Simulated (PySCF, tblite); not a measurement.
**C2H6BCl3Ge: geometry, infrared bands and NMR shifts**

What infrared bands and NMR shifts should C2H6BCl3Ge (`C[CH2][Ge@@H]([Cl])[B](Cl)Cl`) show?

Programs: tblite 0.8.0 and PySCF 2.14.0, with density-fitted response routines of our own. Each step states its level of theory. These are calculated values for one molecule in the gas phase, unless marked as measured. Atoms are numbered from 0 throughout.

## (1) The starting structure

13 atoms, charge 0, multiplicity 1; geometry from: force field or distance geometry start.

Bonds of the start (Å): C0–C1 1.50, C1–Ge2 1.94, Ge2–Cl3 2.17, Ge2–B4 2.00, B4–Cl5 1.83, B4–Cl6 1.84, C0–H7 1.12, C0–H8 1.11, C0–H9 1.11, C1–H10 1.12, C1–H11 1.10, Ge2–H12 1.53.

## (2) Relaxing the molecule with GFN2-xTB

Job settings and geometry (Å):

```
{"job": {"kind": "relax", "xc": "GFN2-xTB", "basis": "xTB"}, "charge": 0, "multiplicity": 1}
C     -1.506800    -0.182600     0.756800
C     -0.686200    -0.862700    -0.299900
Ge     0.540500     0.464300    -1.004300
Cl    -0.348900     2.438200    -0.846300
B      2.201400     0.427600     0.112800
Cl     2.266700     1.535400     1.565400
Cl     3.156500    -1.143600     0.144200
H     -1.834800     0.834500     0.424400
H     -0.856900    -0.016600     1.637800
H     -2.405000    -0.792100     0.994000
H     -0.057000    -1.689600     0.119100
H     -1.309400    -1.211000    -1.140900
H      0.835400     0.198700    -2.480800
```

Launch:

```sh
> OMP_NUM_THREADS=1 python probes_run.py task.json out
```

One launch serves the whole session: the jobs run in the order shown.

Log:

```text
step      E/eV     max force
  0    -659.32114    2.197
  1    -659.56486    1.509
  2    -659.76418    0.836
  3    -659.79040    0.465
  4    -659.82617    0.367
  5    -659.83554    0.323
  6    -659.85148    0.308
  7    -659.86081    0.305
  8    -659.87162    0.236
  9    -659.87956    0.299
 10    -659.88590    0.299
 11    -659.89115    0.246
 12    -659.89679    0.253
 13    -659.90239    0.287
 14    -659.90806    0.260
 15    -659.91364    0.213
 16    -659.91862    0.207
 17    -659.92321    0.227
 18    -659.92837    0.238
 19    -659.93348    0.212
 20    -659.93807    0.183
 21    -659.94266    0.191
 22    -659.94716    0.232
 23    -659.95172    0.250
 24    -659.95627    0.202
 25    -659.95955    0.137
 26    -659.96161    0.126
 27    -659.96334    0.155
 28    -659.96507    0.167
 29    -659.96668    0.142
 30    -659.96779    0.087
 31    -659.96835    0.048
 32    -659.96869    0.049
 33    -659.96899    0.057
 34    -659.96931    0.068
 35    -659.96970    0.065
 36    -659.97014    0.047
 37    -659.97061    0.049
 38    -659.97110    0.058
 39    -659.97159    0.073
 40    -659.97208    0.067
 41    -659.97259    0.053
 42    -659.97311    0.058
 43    -659.97360    0.052
 44    -659.97405    0.057
 45    -659.97448    0.057
 46    -659.97490    0.053
 47    -659.97532    0.056
 48    -659.97575    0.066
 49    -659.97616    0.064
 50    -659.97659    0.069
 51    -659.97706    0.058
 52    -659.97753    0.061
 53    -659.97801    0.065
 54    -659.97847    0.061
 55    -659.97891    0.066
 56    -659.97938    0.059
 57    -659.97987    0.060
 58    -659.98036    0.051
 59    -659.98089    0.068
 60    -659.98159    0.088
 61    -659.98254    0.102
 62    -659.98417    0.158
 63    -659.98512    0.165
 64    -659.98671    0.096
 65    -659.98760    0.064
 66    -659.98808    0.034
 67    -659.98829    0.032
 68    -659.98851    0.033
 69    -659.98870    0.034
 70    -659.98894    0.033
 71    -659.98920    0.031
 72    -659.98949    0.049
 73    -659.98981    0.052
 74    -659.99014    0.043
 75    -659.99044    0.043
 76    -659.99074    0.048
 77    -659.99106    0.045
 78    -659.99144    0.040
 79    -659.99188    0.046
 80    -659.99227    0.070
 81    -659.99252    0.092
 82    -659.99306    0.057
 83    -659.99352    0.032
 84    -659.99377    0.029
 85    -659.99394    0.024
 86    -659.99404    0.023
 87    -659.99413    0.024
 88    -659.99425    0.024
 89    -659.99441    0.031
 90    -659.99460    0.037
 91    -659.99480    0.033
 92    -659.99498    0.031
 93    -659.99514    0.030
 94    -659.99533    0.036
 95    -659.99555    0.043
 96    -659.99576    0.038
 97    -659.99590    0.024
 98    -659.99599    0.021
 99    -659.99607    0.033
100    -659.99623    0.047
101    -659.99651    0.054
102    -659.99688    0.056
103    -659.99720    0.043
104    -659.99738    0.026
105    -659.99746    0.027
106    -659.99752    0.018
107    -659.99756    0.022
108    -659.99758    0.012
109    -659.99760    0.009
```

Step by step: (not every step is listed)

```
step  energy from step 0 (eV)  largest force (eV/Å)
   0                   0.0000                2.1969
   1                  -0.2437                1.5095
   2                  -0.4430                0.8359
   3                  -0.4693                0.4650
   4                  -0.5050                0.3667
   5                  -0.5144                0.3230
   6                  -0.5303                0.3077
   7                  -0.5397                0.3050
   8                  -0.5505                0.2356
  17                  -0.6021                0.2274
  26                  -0.6405                0.1257
  35                  -0.6486                0.0650
  44                  -0.6529                0.0566
  53                  -0.6569                0.0652
  62                  -0.6630                0.1575
  71                  -0.6681                0.0312
  80                  -0.6711                0.0699
  89                  -0.6733                0.0305
  98                  -0.6748                0.0214
 104                  -0.6762                0.0260
 105                  -0.6763                0.0274
 106                  -0.6764                0.0176
 107                  -0.6764                0.0218
 108                  -0.6764                0.0122
 109                  -0.6765                0.0088
```

Close pairs (by a distance rule), those that changed most:

```
   bond  before (Å)  after (Å)  change (Å)
 B4–Cl6       1.839      1.703      -0.136
 B4–Cl5       1.828      1.702      -0.126
 C1–Ge2       1.940      2.008      +0.069
 Ge2–B4       2.002      2.066      +0.064
Ge2–Cl3       2.171      2.128      -0.043
  C0–H7       1.119      1.089      -0.031
 C1–H10       1.120      1.090      -0.030
  C0–H9       1.111      1.089      -0.023
```

The next job starts from the end point, and lists it.

## (3) Vibrational analysis with GFN2-xTB

Job settings and geometry (Å):

```
{"job": {"kind": "ir", "xc": "GFN2-xTB", "basis": "xTB"}, "charge": 0, "multiplicity": 1}
C     -1.449047    -0.281260     0.926945
C     -0.956894    -0.725635    -0.444258
Ge     0.659417     0.307694    -1.038566
Cl    -0.015603     2.269732    -1.509566
B      2.180860     0.479122     0.348062
Cl     2.001186     1.522790     1.680666
Cl     3.615542    -0.422682     0.183356
H     -1.681219     0.782319     0.921481
H     -0.689665    -0.459729     1.687103
H     -2.347946    -0.825975     1.209974
H     -0.705803    -1.786269    -0.428100
H     -1.746168    -0.589912    -1.184029
H      1.130950    -0.269710    -2.370795
```

Log:

```text
mode    cm-1     km/mol
  1      11.0      0.23
  2      40.4      0.03
  3      61.1      1.19
  4      67.2      1.53
  5     124.8      1.08
  6     149.4      0.21
  7     187.4     10.03
  8     234.2      3.16
  9     262.6      5.59
 10     336.6      4.42
 11     353.3      0.95
 12     364.6     29.86
 13     517.3      7.35
 14     637.4    141.11
 15     649.1    148.05
 16     714.4     97.45
 17     764.5     17.04
 18     770.3     40.71
 19     955.4     13.72
 20    1002.4      6.04
 21    1066.4      5.47
 22    1223.9      4.92
 23    1236.5      7.76
 24    1413.0      4.64
 25    1453.1      1.58
 26    1495.4      5.79
 27    1500.4      5.52
 28    1820.9    415.82
 29    2969.0     28.17
 30    2978.9     13.37
 31    3010.4     47.24
 32    3018.1     45.63
 33    3024.5     17.33
```

The strongest bands and the atoms that carry them (share of the mass-weighted mode):

```
cm⁻¹  km/mol                        atoms
 365    29.9           Cl3 59 %, Ge2 32 %
 637   141.1                     H12 89 %
 649   148.1                     H12 87 %
 714    97.5  H11 31 %, H10 30 %, C1 17 %
 770    40.7            B4 80 %, Cl6 11 %
1821   415.8                     H12 99 %
3010    47.2                      H8 84 %
3018    45.6             H7 51 %, H9 39 %
```

## (4) Shielding tensors: PBE0/pcSseg-1

Same as in step 3 but for these lines:

```diff
@@ -1,2 +1,2 @@
-{"job": {"kind": "ir", "xc": "GFN2-xTB", "basis": "xTB"}, "charge": 0, "multiplicity": 1}
+{"job": {"kind": "nmr", "xc": "PBE0", "basis": "pcSseg-1"}, "charge": 0, "multiplicity": 1}
 C     -1.449047    -0.281260     0.926945
```

Method: GIAO PBE0/pcSseg-1 NMR shielding, non-relativistic, gas phase.

Log:

```text
coarse grid: 56736 points
cycle   1  E = -3561.1686050742  dE =  3.308e-02  |g| = 9.516e-01  |ddm| = 3.381e+00
cycle   2  E = -3561.0955672983  dE =  7.304e-02  |g| = 1.085e+00  |ddm| = 1.306e+00
cycle   3  E = -3561.2596680268  dE = -1.641e-01  |g| = 1.195e-01  |ddm| = 8.799e-01
cycle   4  E = -3561.2628437622  dE = -3.176e-03  |g| = 5.139e-02  |ddm| = 1.590e-01
cycle   5  E = -3561.2635167307  dE = -6.730e-04  |g| = 6.841e-03  |ddm| = 4.920e-02
cycle   6  E = -3561.2635278907  dE = -1.116e-05  |g| = 1.740e-03  |ddm| = 9.254e-03
cycle   7  E = -3561.2635286163  dE = -7.256e-07  |g| = 3.443e-04  |ddm| = 2.098e-03
final grid: 114136 points
cycle   8  E = -3561.2635159653  dE = -3.269e-08  |g| = 3.725e-04  |ddm| = 1.327e-03
cycle   9  E = -3561.2635159522  dE =  1.308e-08  |g| = 4.342e-04  |ddm| = 7.668e-04
cycle  10  E = -3561.2635159996  dE = -4.741e-08  |g| = 3.761e-05  |ddm| = 4.181e-04
cycle  11  E = -3561.2635159999  dE = -3.147e-10  |g| = 6.737e-06  |ddm| = 4.250e-05
converged SCF energy = -3561.2635159999

GIAO shielding tensors (ppm)
atom      isotropic    diamagn.    paramagn.     s11        s22        s33       span
  0 C      175.239     247.298     -72.059    165.046    175.334    185.338     20.291
  1 C      165.582     249.759     -84.178    156.375    161.806    178.564     22.189
  2 Ge    1367.758    2754.670   -1386.911   1258.637   1360.946   1483.692    225.054
  3 Cl    1034.136    1148.684    -114.547    989.376   1023.578   1089.455    100.079
  4 B       28.190     191.662    -163.472    -30.958     21.319     94.209    125.167
  5 Cl     553.446    1147.541    -594.095    166.091    577.450    916.798    750.707
  6 Cl     565.737    1146.746    -581.009    196.126    601.546    899.538    703.412
  7 H       30.061      30.090      -0.028     25.194     30.329     34.661      9.467
  8 H       30.695      30.625       0.071     25.403     30.689     35.994     10.591
  9 H       30.284      28.365       1.919     24.783     27.198     38.872     14.089
 10 H       30.435      30.697      -0.261     25.667     28.307     37.332     11.666
 11 H       30.281      30.111       0.170     25.607     28.362     36.874     11.268
 12 H       26.272      28.248      -1.976     19.505     21.556     37.756     18.251
```

It took 58 s on 1 thread of Arm Neoverse N1, shared host; peak memory 0.82 GiB.

The references, computed at this level on geometries of the same kind, shield at (ppm): 1H TMS 31.72, 13C TMS 186.9, 11B BF3·OEt2 100.1, 73Ge GeMe4 1331, 35Cl HCl 950. Their shielding less the atom's gives the shift. The references are single molecules in the gas phase. Atoms listed in one row are averaged.

```
     atoms                                 environment  σ (ppm)  δ (ppm)
        C1                        sp3 CH2 bonded to Ge    165.6     21.3
        C0                               methyl carbon    175.2     11.7
       H12  hydrogen on a germanium bonded to C, B, Cl    26.27     5.44
       H11         hydrogen on an sp3 CH2 bonded to Ge    30.28     1.44
H7, H8, H9                 hydrogen on a methyl carbon    30.35     1.37
       H10         hydrogen on an sp3 CH2 bonded to Ge    30.44     1.28
       Ge2             germanium bonded to C, B, Cl, H     1368      -37
  Cl5, Cl6                        chlorine bonded to B      560      390
       Cl3                       chlorine bonded to Ge     1034      -84
        B4                    boron bonded to 2 Cl, Ge     28.2     71.9
```

Charges from the same density, by scheme (e):

```
   atoms  Mulliken    IAO  Hirshfeld  ESP fit
      C0     -0.28  -0.41      -0.12    -0.16
      C1     -0.50  -0.48      -0.14    -0.07
     Ge2      0.44   0.67       0.30     0.23
     Cl3     -0.34  -0.33      -0.17    -0.22
      B4      0.22  -0.12       0.08     0.18
Cl5, Cl6     -0.12   0.01      -0.03    -0.07
```

Mayer bond orders: C0–C1 1.03, C1–Ge2 0.97, Ge2–Cl3 0.95, Ge2–B4 0.89, B4–Cl5 1.20, B4–Cl6 1.20.

## (5) Results

| quantity | value |
| --- | --- |
| strongest single infrared mode (GFN2-xTB) | 1821 cm⁻¹, 416 km/mol |
| zero-point energy (GFN2-xTB) | 49.2 kcal/mol |
| 13C shifts against TMS (PBE0/pcSseg-1) | 21.3, 11.7 ppm |
| 1H shifts against TMS (PBE0/pcSseg-1, means over atoms taken as alike) | 5.44, 1.44, 1.37, 1.28 ppm |
| 73Ge shifts against GeMe4 (PBE0/pcSseg-1) | -37 ppm |
| 35Cl shifts against HCl (PBE0/pcSseg-1, means over atoms taken as alike) | 390, -84 ppm |
| 11B shifts against BF3·OEt2 (PBE0/pcSseg-1) | 71.9 ppm |

Over 109 steps the energy fell by 0.676 eV; of the close pairs, B4–Cl6 changed most, 1.839 to 1.703 Å. All 33 modes are real, so the xTB geometry is a minimum. The strongest single mode, at 1821 cm⁻¹, moves mainly H12. Unscaled tight-binding wavenumbers are off by several per cent, some by more. Its intensities can rank the bands wrongly. At PBE0/pcSseg-1: Shielding is most anisotropic at Cl5, Cl6 (span 727 ppm, paramagnetic term -588 ppm). Spin-orbit coupling is left out, which matters for shieldings and couplings at and beside the heavy atoms.
